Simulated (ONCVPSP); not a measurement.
**An ONCV potential for W, from input to tests**

Do these settings give a usable potential? It is generated, then checked for transferability, scattering, ghosts and hardness.

Program: ONCVPSP 4.0.1.1 (patched build). Reference atom: PBEsol, scalar-relativistic, spherical and spin-unpolarised. All values are calculated.

**1. Settings**

The settings as typed:

```json
{"element": "tungsten (W, Z = 74)", "type": "optimised norm-conserving Vanderbilt (ONCV)", "frozen core": "[Kr] 4d10 4f14", "valence charge": "14", "reference configuration": "5s2 5p6 5d4 6s1.5 (charge +0.5)", "partial waves": "5s+6s: rc 1.80 bohr, ncon 4, nbas 8, qcut 6.6 1/bohr, 2 projectors; 5p: rc 1.20 bohr, ncon 4, nbas 9, qcut 5.8 1/bohr, 2 projectors, debl 0.4 Ha; 5d: rc 2.50 bohr, ncon 5, nbas 9, qcut 5.3 1/bohr, 2 projectors, debl 2.2 Ha", "local potential": "polynomial inside 0.95 bohr (lpopt 3, dvloc0 0 Ha)", "core correction": "Teter function, fcfact 3.5, rcfact 1.25"}
```

An earlier all-electron run gives the scale for the radii.

All-electron outer shells of the reference configuration (PBEsol, scalar-relativistic, ld1.x):

```tsv
shell	level (eV)	outermost node (bohr)	outermost maximum (bohr)
5s	-82.71	0.53	0.96
5p	-46.84	0.57	1.09
4f	-36.84	–	0.43
6s	-8.90	1.28	2.61
5d	-8.02	0.63	1.49
6p	-3.95	1.53	3.48
```

**2. Generation**

W.dat reads:

```
# ATOM AND REFERENCE CONFIGURATION
# atsym  z   nc   nv     iexc    psfile
  W 74.00   10    4  -116133      upf
#
#   n    l    f
    1    0    2.00
    2    0    2.00
    2    1    6.00
    3    0    2.00
    3    1    6.00
    3    2   10.00
    4    0    2.00
    4    1    6.00
    4    2   10.00
    4    3   14.00
    5    0    2.00
    5    1    6.00
    5    2    4.00
    6    0    1.50
#
# PSEUDOPOTENTIAL AND OPTIMIZATION
# lmax
    2
#
#   l,   rc,      ep,       ncon, nbas, qcut
    0    1.80    0.00    4    8    6.60
    1    1.20    0.00    4    9    5.80
    2    2.50    0.00    5    9    5.30
#
# LOCAL POTENTIAL
# lloc, lpopt,  rc(5),   dvloc0
    4    3    0.95    0.00
#
# VANDERBILT-KLEINMAN-BYLANDER PROJECTORs
# l, nproj, debl
    0    2    1.20
    1    2    0.40
    2    2    2.20
#
# MODEL CORE CHARGE
# icmod, fcfact, rcfact
    3    3.50    1.25
#
# LOG DERIVATIVE ANALYSIS
# epsh1, epsh2, depsh
   -5.00    5.00    0.04
#
# OUTPUT GRID
# rlmax, drl
    6.00    0.01
#
# TEST CONFIGURATIONS
# ncnf
    4
# nvcnf
#   n    l    f
    4
    5    0    2.00
    5    1    6.00
    5    2    4.00
    6    0    2.00
#
    4
    5    0    2.00
    5    1    6.00
    5    2    4.00
    6    0    1.00
#
    4
    5    0    2.00
    5    1    6.00
    5    2    4.00
    6    0    0.00
#
    4
    5    0    2.00
    5    1    6.00
    5    2    4.50
    6    0    1.50
#
```

The run is started by

```sh
$ oncvpsp.x < W.dat > W.out
```

What the program wrote to W.out (without the consistency checks and plot data):

```text
ONCVPSP  (Optimized Norm-Conservinng Vanderbilt PSeudopotential)
scalar-relativistic version 4.0.1.1, modified

#   n    l    f        energy (Ha)
    1    0    2.00    -2.5532034E+03
    2    0    2.00    -4.4079570E+02
    2    1    6.00    -3.8552819E+02
    3    0    2.00    -1.0161168E+02
    3    1    6.00    -8.5248456E+01
    3    2   10.00    -6.6428413E+01
    4    0    2.00    -2.1055293E+01
    4    1    6.00    -1.5687958E+01
    4    2   10.00    -8.8884500E+00
    4    3   14.00    -1.3537801E+00
    5    0    2.00    -3.0396313E+00
    5    1    6.00    -1.7213362E+00
    5    2    4.00    -2.9465460E-01
    6    0    1.50    -3.2705724E-01

Reference configufation results
  iterations    30
  all-electron total energy (Ha)   -1.61376326D+04

Begin loop to  construct optimized pseudo wave functions
and semi-local pseudopoentials for all angular momenta

Calculating optimized projector #   1

 for l=   0

    Fraction of norm inside rc  0.966095
    Optimizing pswf for qcut=   6.61 a_B^-1,  ecut=  21.83 Ha
    Residual kinetic energy error=  8.14D-06 Ha

    Energy error per electron        Cutoff
         Ha          eV             Ha
         0.01000     0.27211       11.48
         0.00100     0.02721       15.84
         0.00010     0.00272       18.76
         0.00001     0.00027       22.37

Calculating optimized projector #   2

 for l=   0

    Fraction of norm inside rc  0.085153
    Optimizing pswf for qcut=   6.61 a_B^-1,  ecut=  21.83 Ha
    Residual kinetic energy error=  1.44D-05 Ha

    Energy error per electron        Cutoff
         Ha          eV             Ha
         0.01000     0.27211        9.00
         0.00100     0.02721       15.40
         0.00010     0.00272       18.99
         0.00001     0.00027       23.98

WARNING wellstate: negative energy specified for n= 6 l=  1
WARNING scattering state with energy  0.25000000
WARNING will be used for the first projector

   Wellstate for l =  1  n =  6
     eigenvalue =   0.2500
     asymptotic potential =   0.7500
     half-point radius =  3.0452

Calculating optimized projector #   1

 for l=   1

    Fraction of norm inside rc  0.497544
    Optimizing pswf for qcut=   5.81 a_B^-1,  ecut=  16.91 Ha
    Residual kinetic energy error=  1.76D-02 Ha

    Energy error per electron        Cutoff
         Ha          eV             Ha
         0.01000     0.27211       21.06
         0.00100     0.02721      160.90
         0.00010     0.00272      192.66
         0.00001     0.00027      250.13

Calculating optimized projector #   2

 for l=   1

    Fraction of norm inside rc  0.075429
    Optimizing pswf for qcut=   5.81 a_B^-1,  ecut=  16.91 Ha
    Residual kinetic energy error=  5.40D-03 Ha

    Energy error per electron        Cutoff
         Ha          eV             Ha
         0.01000     0.27211        9.74
         0.00100     0.02721       40.25
         0.00010     0.00272      210.71
         0.00001     0.00027      251.12

   Wellstate for l =  2  n =  7
     eigenvalue =   1.9053
     asymptotic potential =   2.4053
     half-point radius =  4.0076

Calculating optimized projector #   1

 for l=   2

    Fraction of norm inside rc  0.761388
    Optimizing pswf for qcut=   5.31 a_B^-1,  ecut=  14.07 Ha
    Residual kinetic energy error=  7.86D-05 Ha

    Energy error per electron        Cutoff
         Ha          eV             Ha
         0.01000     0.27211        9.23
         0.00100     0.02721       11.67
         0.00010     0.00272       14.28
         0.00001     0.00027       39.18

Calculating optimized projector #   2

 for l=   2

    Fraction of norm inside rc  0.253227
    Optimizing pswf for qcut=   5.31 a_B^-1,  ecut=  14.07 Ha
    Residual kinetic energy error=  6.05D-04 Ha

    Energy error per electron        Cutoff
         Ha          eV             Ha
         0.01000     0.27211       10.95
         0.00100     0.02721       13.64
         0.00010     0.00272       21.89
         0.00001     0.00027       53.14

Construct Vanderbilt / Kleinmman-Bylander projectors

B matrix Hermiticity error, ll=   0
   1   2    3.7851E-04

  Orthonormal projector coefficients  1.4631E+01  2.1386E+00

B matrix Hermiticity error, ll=   1
   1   2    3.0366E-04

  Orthonormal projector coefficients  1.9597E+01  7.0220E+00

B matrix Hermiticity error, ll=   2
   1   2   -1.8168E-04

  Orthonormal projector coefficients  5.5212E+00 -2.4216E+00

Model core correction analysis
  based on d2Exc/dn_idn_j

d2excae - all-electron derivatives

   -2.768673D-02   -2.421526D-02   -1.079745D-02   -1.818093D-03
   -2.421528D-02   -2.431038D-02   -1.448379D-02   -3.019920D-03
   -1.079748D-02   -1.448376D-02   -1.858761D-02   -1.440133D-02
   -1.818035D-03   -3.019616D-03   -1.439769D-02   -2.758910D-02

d2excps - pseudofunction derivatives with no core correction

   -5.037609D-02   -3.446200D-02   -1.288014D-02   -3.922903D-03
   -3.446296D-02   -3.229846D-02   -1.682492D-02   -3.792035D-03
   -1.288038D-02   -1.682499D-02   -1.996644D-02   -1.466403D-02
   -3.924023D-03   -3.791776D-03   -1.466033D-02   -2.786001D-02

rms 2nd derivative error    7.160811E-03

rmatch, rhocmatch    0.9527    9.7243

Teter function model core charge with specified parameters

d2excps - pseudofunction derivatives with core correction

   -3.286565D-02   -2.672153D-02   -1.127200D-02   -2.411375D-03
   -2.672148D-02   -2.763570D-02   -1.577979D-02   -3.220142D-03
   -1.127200D-02   -1.577978D-02   -1.978071D-02   -1.456289D-02
   -2.411342D-03   -3.219834D-03   -1.455920D-02   -2.772247D-02

rms 2nd derivative error    1.879639E-03

Pseudoatom total energy  -68.209256

Diagnostic tests using Vanderbilt-Kleinman-Bylander pseudopotentials
  1 or more projectors used as specified by nproj input data

   l    rcore       rmatch      e in        delta e   norm test  slope test

   0   1.8068413   1.8617009  -3.0396313   0.0000019   1.0002013   1.0001868
   0   1.8068413   1.8617009  -0.3270572   0.0000032   1.0000406   1.0000346

   1   1.2029770   1.2395020  -1.7213362  -0.0000223   1.0001631   1.0002160
   1   1.2029770   1.2395020   0.2500000   0.0000094   1.0004683   1.0004683

   2   2.5107817   2.5870144  -0.2946546  -0.0000015   1.0000543   1.0000564
   2   2.5107817   2.5870144   1.9053454   0.0000201   1.0000929   1.0000929

 Testing for bound ghosts
   n   l    E NL Schr. Eq   E Basis Diag.   E Cutoff

   1   0       -3.039629       -3.039627     81.16
   2   0       -0.327054       -0.299072     81.16

   2   1       -1.721359       -1.719568    272.38

   3   2       -0.294656       -0.294379     70.36

 Testing for highly-localized positive-energy ghosts
       l    <radius>/rc     E Basis Diag.   E Cutoff

       0        0.671953        1.900748     81.16  WARNING - GHOST(+)

       2        0.946005        6.662194     70.36  WARNING - GHOST(+)

Test configuration 0

   n   l     f        eae           eps        diff
   1   0  2.0000-2553.20343701
   2   0  2.0000 -440.79569959
   2   1  6.0000 -385.52818714
   3   0  2.0000 -101.61167549
   3   1  6.0000  -85.24845574
   3   2 10.0000  -66.42841328
   4   0  2.0000  -21.05529330
   4   1  6.0000  -15.68795753
   4   2 10.0000   -8.88844998
   4   3 14.0000   -1.35378007
   5   0  2.0000   -3.03963132   -3.03962937    1.95D-06
   5   1  6.0000   -1.72133618   -1.72135852   -2.23D-05
   5   2  4.0000   -0.29465460   -0.29465610   -1.51D-06
   6   0  1.5000   -0.32705724   -0.32705400    3.25D-06

    Total energies and differences
      AE_ref= -1.61376326D+04  AE_tst= -1.61376326D+04  dif=  0.00D+00
      PS_ref= -6.82092558D+01  PS_tst= -6.82092558D+01  dif= -1.99D-13
      PSP excitation error=  1.99D-13

Test configuration 1

   n   l     f        eae           eps        diff
   1   0  2.0000-2553.07035594
   2   0  2.0000 -440.66351666
   2   1  6.0000 -385.39597653
   3   0  2.0000 -101.47934596
   3   1  6.0000  -85.11612531
   3   2 10.0000  -66.29615277
   4   0  2.0000  -20.92291347
   4   1  6.0000  -15.55559620
   4   2 10.0000   -8.75614341
   4   3 14.0000   -1.22148396
   5   0  2.0000   -2.90716324   -2.90643716    7.26D-04
   5   1  6.0000   -1.58836548   -1.58818289    1.83D-04
   5   2  4.0000   -0.16581476   -0.16580721    7.55D-06
   6   0  2.0000   -0.21116774   -0.21115653    1.12D-05

    Total energies and differences
      AE_ref= -1.61376326D+04  AE_tst= -1.61377668D+04  dif= -1.34D-01
      PS_ref= -6.82092558D+01  PS_tst= -6.83435096D+01  dif= -1.34D-01
      PSP excitation error=  4.59D-05

Test configuration 2

   n   l     f        eae           eps        diff
   1   0  2.0000-2553.34794314
   2   0  2.0000 -440.93914128
   2   1  6.0000 -385.67166444
   3   0  2.0000 -101.75520246
   3   1  6.0000  -85.39198435
   3   2 10.0000  -66.57187193
   4   0  2.0000  -21.19886373
   4   1  6.0000  -15.83150839
   4   2 10.0000   -9.03193799
   4   3 14.0000   -1.49722056
   5   0  2.0000   -3.18310347   -3.18406532   -9.62D-04
   5   1  6.0000   -1.86511545   -1.86544189   -3.26D-04
   5   2  4.0000   -0.43272265   -0.43274483   -2.22D-05
   6   0  1.0000   -0.44926419   -0.44928124   -1.70D-05

    Total energies and differences
      AE_ref= -1.61376326D+04  AE_tst= -1.61374388D+04  dif=  1.94D-01
      PS_ref= -6.82092558D+01  PS_tst= -6.80154029D+01  dif=  1.94D-01
      PSP excitation error= -7.02D-05

Test configuration 3

   n   l     f        eae           eps        diff
   1   0  2.0000-2553.66649533
   2   0  2.0000 -441.25502651
   2   1  6.0000 -385.98764635
   3   0  2.0000 -102.07105197
   3   1  6.0000  -85.70783942
   3   2 10.0000  -66.88758844
   4   0  2.0000  -21.51478328
   4   1  6.0000  -16.14738693
   4   2 10.0000   -9.34766730
   4   3 14.0000   -1.81273455
   5   0  2.0000   -3.49822522   -3.50191927   -3.69D-03
   5   1  6.0000   -2.18009576   -2.18136316   -1.27D-03
   5   2  4.0000   -0.73153378   -0.73160597   -7.22D-05

    Total energies and differences
      AE_ref= -1.61376326D+04  AE_tst= -1.61368620D+04  dif=  7.71D-01
      PS_ref= -6.82092558D+01  PS_tst= -6.74383708D+01  dif=  7.71D-01
      PSP excitation error= -2.86D-04

Test configuration 4

   n   l     f        eae           eps        diff
   1   0  2.0000-2553.03364814
   2   0  2.0000 -440.62499979
   2   1  6.0000 -385.35751539
   3   0  2.0000 -101.44133228
   3   1  6.0000  -85.07811236
   3   2 10.0000  -66.25796745
   4   0  2.0000  -20.88491632
   4   1  6.0000  -15.51753619
   4   2 10.0000   -8.71794348
   4   3 14.0000   -1.18334646
   5   0  2.0000   -2.86975995   -2.87004688   -2.87D-04
   5   1  6.0000   -1.55359496   -1.55357017    2.48D-05
   5   2  4.5000   -0.14307120   -0.14308308   -1.19D-05
   6   0  1.5000   -0.20016132   -0.20014540    1.59D-05

    Total energies and differences
      AE_ref= -1.61376326D+04  AE_tst= -1.61377412D+04  dif= -1.09D-01
      PS_ref= -6.82092558D+01  PS_tst= -6.83178488D+01  dif= -1.09D-01
      PSP excitation error= -1.91D-05
```

It took 7.5 s on 1 thread of AMD EPYC 7R43, shared host.

The projector energies used in the p channel were -1.721, 0.250 Ha; the program set a typed value aside.

All-electron and pseudo partial waves u(r) = r·R(r), from the program's wave files:

| r (bohr) | 5d AE | 5d PS | 5s AE | 5s PS |
| --- | --- | --- | --- | --- |
| 0.125 | 0.2143 | 0.0022 | 0.3572 | 0.1739 |
| 0.250 | -0.1236 | 0.0171 | -0.1878 | 0.3492 |
| 0.375 | -0.3296 | 0.0549 | -0.6165 | 0.5241 |
| 0.500 | -0.2364 | 0.1203 | -0.1625 | 0.6910 |
| 0.625 | -0.0143 | 0.2119 | 0.4670 | 0.8372 |
| 0.750 | 0.2181 | 0.3218 | 0.9104 | 0.9475 |
| 0.875 | 0.4127 | 0.4384 | 1.1181 | 1.0095 |
| 1.000 | 0.5576 | 0.5492 | 1.1474 | 1.0168 |
| 1.125 | 0.6558 | 0.6435 | 1.0694 | 0.9716 |
| 1.250 | 0.7155 | 0.7136 | 0.9393 | 0.8843 |
| 1.375 | 0.7453 | 0.7560 | 0.7931 | 0.7699 |
| 1.500 | 0.7531 | 0.7711 | 0.6514 | 0.6448 |
| 1.625 | 0.7451 | 0.7632 | 0.5245 | 0.5235 |
| 1.750 | 0.7263 | 0.7396 | 0.4159 | 0.4158 |
| 1.875 | 0.7002 | 0.7076 | 0.3261 | 0.3260 |
| 2.000 | 0.6695 | 0.6725 | 0.2534 | 0.2534 |
| 2.125 | 0.6363 | 0.6371 | 0.1956 | 0.1955 |
| 2.250 | 0.6019 | 0.6019 | 0.1501 | 0.1501 |
| 2.375 | 0.5671 | 0.5671 | 0.1147 | 0.1147 |
| 2.500 | 0.5327 | 0.5327 | 0.0873 | 0.0873 |
| 2.625 | 0.4991 | 0.4991 | 0.0662 | 0.0662 |
| 2.750 | 0.4666 | 0.4666 | 0.0501 | 0.0501 |
| 2.875 | 0.4354 | 0.4353 | 0.0378 | 0.0378 |
| 3.000 | 0.4055 | 0.4055 | 0.0285 | 0.0285 |
| 3.125 | 0.3771 | 0.3771 | 0.0214 | 0.0214 |
| 3.250 | 0.3502 | 0.3502 | 0.0161 | 0.0161 |

Densities times 4π (e/bohr³); a dash where the program caps the true core:

| r (bohr) | pseudo valence | true core | model core |
| --- | --- | --- | --- |
| 0.125 | 4.383 | – | 32.87 |
| 0.375 | 6.404 | – | 24.8 |
| 0.625 | 8.944 | – | 13.89 |
| 0.875 | 9.757 | 16.79 | 5.559 |
| 1.125 | 7.925 | 3.176 | 1.467 |
| 1.375 | 4.459 | 0.7534 | 0.212 |
| 1.625 | 2.268 | 0.2052 | 0.008564 |
| 1.875 | 1.173 | 0.06075 | 0.000407 |
| 2.125 | 0.6603 | 0.01907 | 0.0003928 |
| 2.375 | 0.4054 | 0.006259 | 2.651e-07 |
| 2.625 | 0.2629 | 0.002128 | 3.219e-05 |
| 2.875 | 0.1756 | 0.0007444 | 3.364e-06 |
| 3.125 | 0.1187 | 0.0002666 | 2.533e-06 |

**3. Transferability, from the output's test configurations**

The tests as a table, with energies relative to 5s2 5p6 5d4 6s1.5.

```csv
valence configuration,charge,ΔE all-electron (eV),error AE − PS (meV)
5s2 5p6 5d4 6s2,0,-3.652,+1.2
5s2 5p6 5d4 6s1,+1,5.273,-1.9
5s2 5p6 5d4 6s0,+2,20.969,-7.8
5s2 5p6 5d4.5 6s1.5,0,-2.955,-0.5
```

**4. Logarithmic derivatives**

Taken from the files of the generation run. The phase is arctan(r·R′/R) of the radial function R, unwrapped, with energies in Ha. A pole is an energy at which the radial function vanishes at the test radius. The pseudo phase is shifted by a multiple of π to meet the all-electron one at the reference energy. Levels narrower than the energy grid can be missing from the poles. The last column is the largest difference on the grid between −0.5 and +0.5 Ha.

```tsv
channel	radius (bohr)	reference (Ha)	poles AE	poles PS	window around the reference with phases within 0.05 rad (Ha)	largest difference near zero (rad)
s	1.83	-0.33	-2.76	-2.76, 1.83	below 1.6	0.002
p	1.22	-1.72	3.16	3.15	the whole range	0.000
d	2.54	-0.29	0.06, 3.55	0.06, 3.56	the whole range	0.000
```

Phases (rad) along the scan:

| E (Ha) | s AE | s PS | d AE | d PS |
| --- | --- | --- | --- | --- |
| -4.96 | 1.273 | 1.273 | 1.424 | 1.424 |
| -4.48 | 1.216 | 1.216 | 1.415 | 1.415 |
| -4.00 | 1.090 | 1.090 | 1.403 | 1.403 |
| -3.52 | 0.483 | 0.483 | 1.389 | 1.389 |
| -3.04 | -1.355 | -1.355 | 1.371 | 1.371 |
| -2.56 | -1.648 | -1.648 | 1.346 | 1.346 |
| -2.08 | -1.759 | -1.760 | 1.310 | 1.310 |
| -1.60 | -1.845 | -1.845 | 1.248 | 1.248 |
| -1.12 | -1.942 | -1.942 | 1.108 | 1.109 |
| -0.64 | -2.084 | -2.084 | 0.406 | 0.407 |
| -0.16 | -2.341 | -2.341 | -1.385 | -1.385 |
| 0.32 | -2.875 | -2.877 | -1.712 | -1.712 |
| 0.80 | -3.642 | -3.652 | -1.999 | -1.999 |
| 1.28 | -4.116 | -4.136 | -3.057 | -3.056 |
| 1.76 | -4.341 | -4.449 | -4.250 | -4.250 |
| 2.24 | -4.463 | -7.573 | -4.510 | -4.509 |
| 2.72 | -4.539 | -7.666 | -4.614 | -4.614 |
| 3.20 | -4.592 | -7.723 | -4.676 | -4.676 |
| 3.68 | -4.632 | -7.765 | -4.725 | -4.724 |
| 4.16 | -4.664 | -7.798 | -4.773 | -4.772 |
| 4.64 | -4.691 | -7.826 | -4.833 | -4.835 |

**5. Plane-wave cutoff and ghosts**

From the same output: the cutoffs (Ha) at which the residual kinetic energy of the hardest occupied pseudo-wave falls to 1 and 0.1 mHa per electron are 161 Ha and 193 Ha.

The program's own ghost test: no bound ghost flagged; GHOST(+) flagged for s at 51.7 eV, d at 181.3 eV.

Cutoff (Ha) at which the first wave of each channel reaches a given error (Ha per electron):

| error | s | p | d |
| --- | --- | --- | --- |
| 1.0e-02 | 11.5 | 21.1 | 9.2 |
| 3.2e-03 | 13.8 | 71.1 | 10.6 |
| 1.0e-03 | 15.8 | 160.9 | 11.7 |
| 3.2e-04 | 17.4 | 180.6 | 12.9 |
| 1.0e-04 | 18.8 | 192.7 | 14.3 |
| 3.2e-05 | 20.1 | 207.4 | 20.0 |
| 1.0e-05 | 22.4 | 250.1 | 39.2 |

**6. Summary of results**

| quantity | value |
| --- | --- |
| cutoffs for 1 and 0.1 mHa per electron, occupied waves | 161 Ha and 193 Ha |
| bound ghosts | none found |
| GHOST(+) flags | s at 52 eV, d at 181 eV |
| largest test error (AE − PS) | -7.8 meV, for 5s2 5p6 5d4 6s0 |
| largest phase difference near zero energy, channels read | 0.002 rad |
| rms error of d²Exc/dn², without and with the model core | 7.16 and 1.88 mHa |
| projector energies reset by the program | p: -1.721, 0.250 Ha |

**Reading.** By total energies transferability is good: the largest error is 7.8 meV on 21.0 eV, for 5s2 5p6 5d4 6s0. By its cutoff, 161 Ha for the looser tolerance, it is very hard. At the looser tolerance the 5p wave is the slowest; 5s needs 16 Ha. It is free of bound ghosts as far as tested. Near zero energy the phases of the channels with partial waves agree within 0.002 rad. The pseudo curves have a pole with no partner nearby in the atom's: s at 1.83 Ha. At positive energy that is a spurious or a displaced resonance. The program also flags highly localised states, GHOST(+) (s, d). 
